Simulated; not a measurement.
**CH5NOSi: vertical spin-state energies**

Which spin state of CH5NOSi lies lowest at this geometry? A script is to give vertical spin-state energies; the system is CH5NOSi. SMILES: N=CO[SiH3].

Computed with an electronic-structure code through its Python package. Level of theory: PBE/def2-TZVPP.

**1. Starting point**

Bond lengths: N1–C2 1.218 Å, C2–O3 1.331 Å, O3–Si4 1.574 Å, N1–H5 1.065 Å, C2–H6 1.114 Å, Si4–H7 1.477 Å, Si4–H8 1.501 Å, Si4–H9 1.566 Å. Angles: N1–C2–O3 122.8°, N1–C2–H6 124.0°, O3–C2–H6 113.2°, C2–N1–H5 111.6°, C2–O3–Si4 129.1°, O3–Si4–H7 112.7°, O3–Si4–H8 110.6°, O3–Si4–H9 110.4°, H7–Si4–H8 107.4°, H7–Si4–H9 105.7°, H8–Si4–H9 109.9°.

The script holds or builds the structure itself.

**2. Script**

File ch5nosi.py:

```python
"""Gap between spin states of CH5NOSi at one geometry."""

import dft as az

geometry = (
    az.Crystal.molecule()
    .atom("N", (-0.4021, 1.5035, -0.5574))
    .atom("C", (0.6681, 1.0394, -0.2075))
    .atom("O", (0.8092, -0.218, 0.2042))
    .atom("Si", (-0.2819, -1.3429, 0.3497))
    .atom("H", (-0.3064, 2.5184, -0.8658))
    .atom("H", (1.624, 1.6111, -0.2067))
    .atom("H", (0.2739, -2.6121, 0.8606))
    .atom("H", (-0.9199, -1.6335, -0.9779))
    .atom("H", (-1.3764, -0.9122, 1.3836))
)

model = (
    geometry.calculation()
    .basis(gaussian="def2-TZVPP")
    .functional("pbe")  # exchange and correlation
    .scf(lower_state_search="standard")  # control of the self-consistency loop
)
found = {}
for unpaired in [0, 2, 4]:
    rep = model.spin("collinear", total=unpaired).run().report
    s = unpaired / 2
    found[unpaired] = rep["free_energy_ev"]
    print(f"2S+1 = {unpaired + 1}: E = {found[unpaired]:.5f} eV, <S^2> = {abs(rep['mean_field']['state']['spin_squared']):.3f} (pure state {s * (s + 1):.2f})")
lowest = min(found, key=found.get)
for unpaired, e in found.items():
    print(f"multiplicity {unpaired + 1}: {(e - found[lowest]):.3f} eV above the lowest")
```

**3. The calls as engine input**

The engine receives this input (first run):

```yaml
crystal:
  periodic: [false, false, false]
  atoms:
    - { symbol: "N", position_ang: [-0.4021, 1.5035, -0.5574] }
    - { symbol: C, position_ang: [0.6681, 1.0394, -0.2075] }
    - { symbol: O, position_ang: [0.8092, -0.218, 0.2042] }
    - { symbol: Si, position_ang: [-0.2819, -1.3429, 0.3497] }
    - { symbol: H, position_ang: [-0.3064, 2.5184, -0.8658] }
    - { symbol: H, position_ang: [1.624, 1.6111, -0.2067] }
    - { symbol: H, position_ang: [0.2739, -2.6121, 0.8606] }
    - { symbol: H, position_ang: [-0.9199, -1.6335, -0.9779] }
    - { symbol: H, position_ang: [-1.3764, -0.9122, 1.3836] }
basis:
  gaussian:
    orbitals: def2-TZVPP
hamiltonian:
  xc: pbe
magnetization:
  spin_polarized: true
  initial_magnetization: 0.0
scf:
  lower_state_search: standard
```

**4. Launch**

Launch:

```console
> python ch5nosi.py
```

The log of the run:

```text
2S+1 = 1: E = -12525.77165 eV, <S^2> = 0.000 (pure state 0.00)
2S+1 = 3: E = -12520.15085 eV, <S^2> = 2.004 (pure state 2.00)
2S+1 = 5: E = -12513.68059 eV, <S^2> = 6.006 (pure state 6.00)
multiplicity 1: 0.000 eV above the lowest
multiplicity 3: 5.621 eV above the lowest
multiplicity 5: 12.091 eV above the lowest
```

Run time: 79 s. Hardware: 1 thread of Arm Neoverse V2, shared host; peak memory 0.61 GiB.

**5. Inputs of later runs**

The engine's inputs for the other runs:

Run 2, against run 1:

```diff
@@ -20 +20 @@
-  initial_magnetization: 0.0
+  initial_magnetization: 2.0
```

Run 3, against run 1:

```diff
@@ -20 +20 @@
-  initial_magnetization: 0.0
+  initial_magnetization: 4.0
```

Lines on the test bed's own set-up are left out of the output.

**6. What each run gave**

From the records of these 3 runs:

```
run  2S+1  energy from run 1 (eV)  <S²>  SCF cycles  CPU time (s)
  1     1                  0.0000  0.00          19           7.3
  2     3                  5.6208  2.00          76            35
  3     5                 12.0911  6.01         130            36
```

**7. What came out**

| quantity | value |
| --- | --- |
| runs compared | 3 |
| lowest | run 1 (2S+1 = 1) |
| next above it by | 5.621 eV |

**Reading.** In order: multiplicity 1 (+0.00 eV), multiplicity 3 (+5.62 eV) and multiplicity 5 (+12.09 eV), all at the one geometry. The geometry is a force-field or estimated start, not a minimum of this method, and the basis set is short of its limit. All parts are taken at fixed geometry, without zero-point energy.
